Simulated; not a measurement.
# MnC2: one candidate of a structure search

Aim: relax a trial structure of MnC2 and see where it ends.

Computed with an electronic-structure code (DFT PBE, scalar-relativistic, plane waves, PAW, unless a step's input says otherwise).

### 1 Starting point

Symmetry: Fm-3m, No. 225, cubic system. The conventional cell has a = 4.997 Å, b = 4.997 Å, c = 4.997 Å, α = 90.00°, β = 90.00°, γ = 90.00°. Around Mn (site symmetry m-3m) lie 8 C at 2.16 Å. C (site symmetry -43m) is surrounded by 4 Mn at 2.16 Å.

Structure file:

```
Mn C
1.0
     0.00000    2.49871    2.49871
     2.49871    0.00000    2.49871
     2.49871    2.49871    0.00000
Mn C
1 2
Direct
  0.00000 0.00000 0.00000
  0.25000 0.25000 0.25000
  0.75000 0.75000 0.75000
```

The cell is invented: species swapped into a database cell of TiH2 (Fm-3m, No. 225), with Mn on the Ti sites and C on the H sites. Lengths come from tabulated atomic sizes and are only a guess.

### 2 Probe: one point on a coarse mesh

Contents of input.yaml:

```yaml
crystal:
  lattice:
    - [0.0, 2.49870542, 2.49870542]
    - [2.49870542, 0.0, 2.49870542]
    - [2.49870542, 2.49870542, 0.0]
  atoms:
    - { symbol: Mn, position: [0.0, 0.0, 0.0], spin: 4.0 }
    - { symbol: C, position: [0.25, 0.25, 0.25] }
    - { symbol: C, position: [0.75, 0.75, 0.75] }
basis:
  ecutwfc: 420
kpoints:
  mp_grid: { grid: [6, 6, 6] }
hamiltonian:
  xc: pbe
scf:
  occupations: { method: gaussian, width: 0.1 }
  lower_state_search: "off"
output:
  forces: true
  stress: true
  eigenvalues: true
  populations: true
magnetization:
  spin_polarized: true
```

On the command line:

```bash
dft run input.yaml --threads 1 --pin off --max-ram 2560MiB --backend cpu --events-out ev --progress --plain --runs-dir out
```

Output (excerpt; [...] marks lines left out):

```text
[...]
SCF converged after 12 iterations
Magnetization: 1.9988 μB (12.4994 up, 10.5006 down)
Absolute magnetization: 2.5711 μB (∫|ρ↑−ρ↓|, with the PAW one-centre terms)
Spin contamination: 0.1463 ħ² per cell (⟨S²⟩ above its minimum at these occupations)
Per-site moments (μB) at R_I (Å): [(2.045130973498156, 0.8926262277462196), (-0.11887285678511225, 0.8926262277462196), (-0.11887285678511209, 0.8926262277462196)]
Free energy (F): -4395.203280 eV
[...]
E sigma→0 (E₀):  -4395.200163 eV
Entropy (-TS):   -0.006234 eV (-2.078 meV/atom)
Fermi energy:    10.487204 eV
[...]
--- Forces (eV/Å), atoms counted from 1 ---
  atom   1  Mn    -0.00000000     0.00000000     0.00000000
  atom   2  C      0.00000000     0.00000000    -0.00000000
  atom   3  C      0.00000000     0.00000000    -0.00000000
[...]
--- Stress (GPa, compression-positive) ---
      -27.548257       0.000000      -0.000000
       -0.000000     -27.548257       0.000000
        0.000000       0.000000     -27.548257
  P = ⅓ Tr σ = -27.5483 GPa (-275.483 kbar)
--- Band table (eV; the first three rows and the last of 32) ---
  k-point 0 ↑: bands = ["-70.0201", "-38.7354", "-38.7354", "-38.7354", "-3.0801", "5.6704", "5.8273", "5.8273", "5.8273", "8.5673", "8.5673", "13.1913", "13.1913", "13.1913", "13.9694", "13.9694", "13.9694", "20.6313"]
[...]
--- Löwdin populations: 3 sites ---
  site symbol       q [e]    m [muB]
     0     Mn     14.0440     2.2880
     1      C      4.4423    -0.1515
     2      C      4.4423    -0.1515
  spilling = 0.003109 (of n_electrons = 23.000000)
```

Run time: 1.7 s. Hardware: 1 thread of Intel Xeon 6975P-C (Granite Rapids), shared host; peak memory 0.33 GiB.

By site:

```csv
atom,moment in the atom's sphere (μB),Löwdin electrons
Mn1,2.05,14.04
C2,-0.12,4.44
C3,-0.12,4.44
```

The probe gives pressure -27.5 GPa, largest force 0.00 eV/Å, gap on this mesh none (metal). A guess like this is first relaxed loosely on the coarse mesh.

### 3 Rough relaxation on the coarse mesh

input.yaml, as its differences from that of step 2:

```diff
@@ -25 +25,6 @@
   spin_polarized: true
+relax:
+  adjacent_minimum: "off"
+  f_tol: 0.04
+  max_steps: 70
+  cell: { stress_tol: 0.4 }
```

On the command line:

```bash
dft run input.yaml --threads 1 --pin off --max-ram 2560MiB --backend cpu --events-out ev --progress --plain --runs-dir out
```

Output:

```text
Warning: RAYON_NUM_THREADS=1 ignored (pool sized by the plan → 1); use --threads N
Engine: dft, x86_64-unknown-linux-gnu
Pseudopotentials: kind: paw
Pseudopotential: Mn, paw, valence charge 15, recommended cutoff 420 eV (normal), Mn.paw
Pseudopotential: C, paw, valence charge 4, recommended cutoff 420 eV (normal), C.paw
Functional definition: PBE
  parameter kappa = 0.804
  parameter beta = 0.06672455060314922
  exchange = pbe_x(kappa = kappa, mu = beta*pi^2/3)
  correlation = pbe_c(beta = beta)
Crystal: 3 atoms, lattice volume = 31.201 Å³
Basis set: ecut = 420 eV, 609 PW (Γ), exchange–correlation on 48×48×48 points (8 copies of the dense FFT grid, shifted against one another)
Bands: 18, of which v1, the nominal top of the filled ones, is band 12 counted from 1 (11 counted from 0)
Symmetry: 48 space group operations
Space group: Fm-3m (ITA 225), of the structure as read, at distance tolerance 3.1e-5 Å
Magnetic group: BNS 225.116 (UNI 1618), of the structure as read, at distance tolerance 3.1e-5 Å
k-points: 16 of 216
Non-local potential: Mn, projectors of the file, l = 0: 3, l = 1: 2, l = 2: 3, l = 3: 1
Non-local potential: C, projectors of the file, l = 0: 2, l = 1: 2, l = 2: 1
PAW form: soft (Blöchl's): semilocal exchange-correlation on the pseudo side does not see the compensation charge
PAW one-centre angular grid: Mn, 590 points (default); XC on 64 Gauss nodes
PAW one-centre angular grid: C, 110 points (default); XC on 64 Gauss nodes
Initial density: superposition of atomic densities (chi_scale 0.1, normalization cell, long waves kept (reshape's long-wave potential 0.00 eV rms))
Starting moments: Σ|m| = 4 μB on 1 of 3 sites
Initial wavefunctions: pseudopotential atomic-orbital guess
Functional: x = pbe(κ = 0.804, μ = 0.2195149727645171), c = pbe(β = 0.06672455060314922)
SCF iter   1: F=—  HF=-4394.865120 eV  |F-HF|=—  |Δ(HF+E_count)|=         —  Δρ=9.18e-2 (↑9.18e-2 ↓3.84e-2)  dr2=1.49e0  dr2_m=9.89e-1  M=2.661 μB ∫|m|=3.227 μB  β_m=0.30  ethr=3.10e-3  ⟨swp⟩=3.9  Hψ=2244  notcnv=0
preconditioner: auto → Kerker (q_TF=auto, 2.593 Å⁻¹)  [metal: Δε(μ)=0.036 eV  Ē_g=8.804 eV  σ=0.100 eV  W_gap=0.20  n_scr=14 (ndim 8)  ℏωp=25.7 eV  f_vac=0.000  D(μ)=2.31/eV (n_scr^D=26)]
spin=Collinear: Kerker preconditioning applied to the charge; magnetization (m = ρ↑ − ρ↓) channel mixes plain (no charge-response kernel on spin).
SCF iter   2: F=—  HF=-4394.811608 eV  |F-HF|=—  |Δ(HF+E_count)|=   5.35e-2  Δρ=6.43e-2 (↑4.92e-2 ↓6.43e-2)  dr2=3.05e-1  dr2_m=8.71e-1  M=2.589 μB ∫|m|=3.210 μB  β_m=0.30  ethr=3.10e-3  ⟨swp⟩=2.2  Hψ=1082  notcnv=0  defer=23
Mixer restart at iter 2: flushing history
spin-set hold released at iteration 2 (the charge has settled, or the pull on large starting moments outlasts its swing): the magnetisation degrees of freedom join the quasi-Newton model from the next iteration; the mixer history was flushed
SCF iter   3: F=—  HF=-4394.927826 eV  |F-HF|=—  |Δ(HF+E_count)|=   1.16e-1  Δρ=4.94e-2 (↑4.94e-2 ↓4.30e-2)  dr2=1.28e-1  dr2_m=5.78e-1  M=2.529 μB ∫|m|=3.133 μB  β_m=0.65  ethr=1.33e-3  ⟨swp⟩=2.2  Hψ=765  notcnv=0  defer=23
SCF iter   4: F=—  HF=-4395.302389 eV  |F-HF|=—  |Δ(HF+E_count)|=   3.75e-1  Δρ=5.82e-2 (↑1.94e-2 ↓5.82e-2)  dr2=1.68e0  dr2_m=1.53e-1  M=2.154 μB ∫|m|=2.841 μB  β_m=0.60  ethr=5.58e-4  ⟨swp⟩=2.5  Hψ=1228  notcnv=0  defer=24
SCF iter   5: F=—  HF=-4395.199215 eV  |F-HF|=—  |Δ(HF+E_count)|=   1.03e-1  Δρ=8.40e-3 (↑8.40e-3 ↓2.20e-3)  dr2=2.19e-2  dr2_m=4.78e-3  M=1.979 μB ∫|m|=2.645 μB  β_m=0.77  ethr=5.58e-4  ⟨swp⟩=2.8  Hψ=1278  notcnv=0  defer=28
SCF iter   6: F=—  HF=-4395.200959 eV  |F-HF|=—  |Δ(HF+E_count)|=   1.74e-3  Δρ=2.80e-3 (↑2.80e-3 ↓2.46e-3)  dr2=6.64e-4  dr2_m=1.78e-3  M=1.975 μB ∫|m|=2.579 μB  β_m=0.88  ethr=9.54e-5  ⟨swp⟩=2.8  Hψ=1043  notcnv=0  defer=30
SCF iter   7: F=—  HF=-4395.202940 eV  |F-HF|=—  |Δ(HF+E_count)|=   1.98e-3  Δρ=6.73e-4 (↑5.24e-4 ↓6.73e-4)  dr2=2.40e-4  dr2_m=6.67e-5  M=1.998 μB ∫|m|=2.585 μB  β_m=0.94  ethr=2.89e-6  ⟨swp⟩=2.3  Hψ=806  notcnv=0  defer=30
SCF iter   8: F=—  HF=-4395.203257 eV  |F-HF|=—  |Δ(HF+E_count)|=   3.17e-4  Δρ=3.93e-4 (↑3.93e-4 ↓2.12e-4)  dr2=7.15e-5  dr2_m=1.30e-5  M=1.998 μB ∫|m|=2.573 μB  β_m=0.90  ethr=1.04e-6  ⟨swp⟩=2.2  Hψ=783  notcnv=0  defer=30
SCF iter   9: F=—  HF=-4395.203277 eV  |F-HF|=—  |Δ(HF+E_count)|=   1.98e-5  Δρ=6.25e-5 (↑6.25e-5 ↓4.17e-5)  dr2=1.94e-6  dr2_m=4.64e-7  M=1.999 μB ∫|m|=2.571 μB  β_m=0.95  ethr=3.11e-7  ⟨swp⟩=2.2  Hψ=742  notcnv=0  defer=30
SCF iter  10: F=—  HF=-4395.203280 eV  |F-HF|=—  |Δ(HF+E_count)|=   3.84e-6  Δρ=3.97e-5 (↑3.97e-5 ↓8.19e-6)  dr2=6.80e-7  dr2_m=9.47e-8  M=1.999 μB ∫|m|=2.571 μB  β_m=0.97  ethr=8.42e-9  ⟨swp⟩=2.0  Hψ=753  notcnv=0  defer=30
iter 11 did not close the SCF: its close was put off for a magnetic moment that had not settled (scf_convergence_deferred on its scf_iter line)
SCF iter  11: F=-4395.203280 eV  HF=-4395.203280 eV  |F-HF|=1.79e-8  |Δ(HF+E_count)|=   3.33e-8  Δρ=1.11e-5 (↑1.11e-5 ↓1.07e-5)  dr2=3.89e-9  dr2_m=3.23e-8  M=1.999 μB ∫|m|=2.571 μB  β_m=0.99  ethr=4.35e-10  ⟨swp⟩=6.8  Hψ=2251  notcnv=0
SCF iter  12: F=-4395.203280 eV  HF=-4395.203280 eV  |F-HF|=2.20e-8  |Δ(HF+E_count)|=   2.50e-8  Δρ=5.41e-6 (↑5.41e-6 ↓4.45e-6)  dr2=2.38e-8  dr2_m=9.62e-10  M=1.999 μB ∫|m|=2.571 μB  ethr=1.69e-11  ⟨swp⟩=1.6  Hψ=1659  notcnv=0
SCF 1 converged in 12 iterations: F = -4395.203280 eV  dr2 = 2.38e-8
relax step   1: F+E_penalty+E_count = -4395.20328047 eV  Δ(F+E_penalty+E_count) = +0.000e0 eV  max|allowed force component| = 3.778e-17 eV/Å  Δτ_max = 0.0000 Å  P = -27.548 GPa  Ω = 31.201 Å³  (12 SCF iters, dr2 threshold 1.00e-7 eV, accepted)
[... 22 lines left out ...]
relax step   2: F+E_penalty+E_count = -4395.64273804 eV  Δ(F+E_penalty+E_count) = -4.395e-1 eV  max|allowed force component| = 9.946e-17 eV/Å  Δτ_max = 0.0000 Å  P = -14.369 GPa  Ω = 27.952 Å³  energy of the carried Pulay correction = +6.097e-3 eV  (11 SCF iters, dr2 threshold 3.00e-7 eV, accepted)
[... 18 lines left out ...]
relax step   3: F+E_penalty+E_count = -4395.72679611 eV  Δ(F+E_penalty+E_count) = -8.406e-2 eV  max|allowed force component| = 9.714e-17 eV/Å  Δτ_max = 0.0000 Å  P = +7.615 GPa  Ω = 25.108 Å³  energy of the carried Pulay correction = +1.201e-2 eV  (11 SCF iters, dr2 threshold 3.00e-7 eV, accepted)
[... 12 lines left out ...]
relax step   4: F+E_penalty+E_count = -4395.74331393 eV  Δ(F+E_penalty+E_count) = -1.652e-2 eV  max|allowed force component| = 1.357e-16 eV/Å  Δτ_max = 0.0000 Å  P = -0.038 GPa  Ω = 25.912 Å³  energy of the carried Pulay correction = +1.028e-2 eV  (8 SCF iters, dr2 threshold 3.00e-7 eV, accepted)
[... 10 lines left out ...]
relax step   5: F+E_penalty+E_count = -4395.73708499 eV  Δ(F+E_penalty+E_count) = +6.229e-3 eV  max|allowed force component| = 1.272e-16 eV/Å  Δτ_max = 0.0000 Å  P = -0.276 GPa  Ω = 25.912 Å³  stress off target by 2.76e-1 GPa  SCF on the basis re-selected at this cell (its energy is not comparable with the rows above)  (6 SCF iters)
basis re-selected at this cell: Δ(F+E_penalty+E_count) = +6.229e-3 eV, ΔP = -0.238 GPa vs the last step (what re-selecting the basis moved, of the pressure what is left beyond the Pulay correction that the steps carried, after the strain that the cell walked since its last selection, with what the two solves' SCF thresholds leave and, on support functions, any second-order correction that the steps lacked; it is no measure of the basis error at this ecutwfc). This SCF's stress stands 2.76e-1 GPa from its target on what of the cell is left free (relax.cell.stress_tol is 4.00e-1 GPa) and its largest allowed force component is 1.27e-16 eV/Å (relax.f_tol is 4.00e-2 eV/Å): within both
SCF converged after 6 iterations
Magnetization: 1.7299 μB (12.3650 up, 10.6350 down)
Absolute magnetization: 1.9652 μB (∫|ρ↑−ρ↓|, with the PAW one-centre terms)
Spin contamination: 0.0670 ħ² per cell (⟨S²⟩ above its minimum at these occupations)
Per-site moments (μB) at R_I (Å): [(1.5946007387367602, 0.8390283631896824), (-0.044234709317726564, 0.8390283631896827), (-0.044234709317726294, 0.8390283631896824)]
Free energy (F): -4395.737085 eV
Harris-Foulkes:  -4395.737085 eV  (|F-HF|=1.36e-10)
Internal energy: -4395.731195 eV  (E = F + TS)
E sigma→0 (E₀):  -4395.734140 eV
Entropy (-TS):   -0.005890 eV (-1.963 meV/atom)
Fermi energy:    13.745314 eV
--- Per-component energies (eV) ---
  E_band       = -209.669206
  E_kinetic    = 475.021082
  E_local      = -2202.089323  (includes V_loc(G=0)·N_el)
  E_nonlocal   = 291.254559
  E_hartree    = 896.479259
  E_xc         = -209.265916
  E_vxc        = -264.069951  (∫ρ·V_xc dr)
  E_paw        = -1492.635313  (= ΣΔE_a)
  E_vpaw       = -302.743417  (= ΣTr[D̂ρ^β])
  E_aug_tail   = -0.000000  (compensation charges beyond the density's cutoff)
  E_ewald      = -2154.495543
  E_smearing   = -0.005890  (= −TS)
  E_closure    = -0.000000  (closes the sum)
  Σ components = -4395.737085   (vs F -4395.737085, Δ=0.00e0)
--- Forces (eV/Å), atoms counted from 1 ---
  atom   1  Mn    -0.00000000     0.00000000    -0.00000000
  atom   2  C     -0.00000000     0.00000000     0.00000000
  atom   3  C      0.00000000    -0.00000000    -0.00000000
  max |Σ_I F_I| component: 4.16e-17 eV/Å
--- Stress (GPa, compression-positive) ---
       -0.275934      -0.000000      -0.000000
       -0.000000      -0.275934      -0.000000
       -0.000000       0.000000      -0.275934
  P = ⅓ Tr σ = -0.2759 GPa (-2.759 kbar)
--- Band table (eV; the first three rows and the last of 32) ---
  k-point 0 ↑: bands = ["-66.6351", "-35.3816", "-35.3816", "-35.3816", "-1.5277", "7.9387", "7.9387", "7.9387", "9.4987", "11.7251", "11.7251", "16.6484", "16.6484", "16.6484", "18.1598", "18.1598", "18.1598", "24.6603"]
  k-point 1 ↑: bands = ["-66.6342", "-35.3934", "-35.3835", "-35.3835", "-1.0476", "6.2572", "8.1935", "8.1935", "11.3882", "11.5066", "11.5066", "15.2521", "16.0779", "16.0779", "17.5541", "18.0513", "18.0513", "25.1579"]
  k-point 2 ↑: bands = ["-66.6324", "-35.4169", "-35.3873", "-35.3873", "0.2780", "4.2617", "8.6863", "8.6863", "11.4689", "11.4689", "12.7070", "13.5525", "14.4540", "14.4540", "17.0454", "18.1372", "18.1372", "25.9803"]
  k-point 15 ↓: bands = ["-64.6806", "-33.5198", "-33.5043", "-33.4967", "2.9268", "3.7229", "6.7590", "8.4524", "10.6694", "12.0872", "12.5447", "14.7400", "15.3578", "17.4200", "18.3557", "18.7202", "20.4688", "24.5794"]
--- Relaxed structure (4 steps of the walk, 4 accepted, 1 SCFs on fresh bases) ---
  F+E_penalty+E_count = -4395.73708499 eV   max|allowed force component| = 1.272e-16 eV/Å   (the final SCF, on the basis selected at the relaxed cell)
  cell:  # Å, volume = 25.9117 Å³
    - [2.0381488930940818e-33, 2.3486703095529418, 2.3486703095529418]
    - [2.3486703095529418, -1.6305191304624344e-33, 2.3486703095529418]
    - [2.3486703095529418, 2.3486703095529418, 0.0]
  atoms:
    - { symbol: Mn, position: [1.7441372600261363e-33, -1.6461850984227044e-33, -1.005481615147797e-33] }
    - { symbol: C, position: [0.25, 0.25, 0.25] }
    - { symbol: C, position: [0.7499999999999999, 0.7499999999999999, 0.7499999999999999] }
--- Löwdin populations: 3 sites ---
  site symbol       q [e]    m [muB]
     0     Mn     14.1500     1.8205
     1      C      4.3900    -0.0516
     2      C      4.3900    -0.0516
  spilling = 0.003042 (of n_electrons = 23.000000)
```

Run time: 6 s. Hardware: 1 thread of Intel Xeon 6975P-C (Granite Rapids), shared host; peak memory 0.35 GiB.

The steps of the relaxation:

```csv
step,energy from step 1 (eV/cell),largest force component (eV/Å),pressure (GPa),volume (Å³)
1,0.0000,0.0000,-27.55,31.20
2,-0.4395,0.0000,-14.37,27.95
3,-0.5235,0.0000,7.61,25.11
4,-0.5400,0.0000,-0.04,25.91
5,-0.5338,0.0000,-0.28,25.91
```

Step 1 is the start. Step 5 repeats the geometry before it on a plane-wave basis chosen anew for that cell, so its energy need not be comparable with the rows above.

Lengths and angles in the start's conventional setting:

|  | before | after | change |
| --- | --- | --- | --- |
| a (Å) | 4.997 | 4.697 | -6.0 % |
| b (Å) | 4.997 | 4.697 | -6.0 % |
| c (Å) | 4.997 | 4.697 | -6.0 % |
| volume (Å³/atom) | 10.40 | 8.64 | -17.0 % |
| shortest distance (Å) | 2.164 | 2.034 | -6.0 % |
| space group (0.01 Å) | Fm-3m | Fm-3m | same |

Forces and stress were held to the start's 48 operations: a distortion of lower symmetry was not tested.

Per atom:

```csv
atom,moment in the atom's sphere (μB),Löwdin electrons
Mn1,1.59,14.15
C2,-0.04,4.39
C3,-0.04,4.39
```

(Continued in part 2 of 2.)
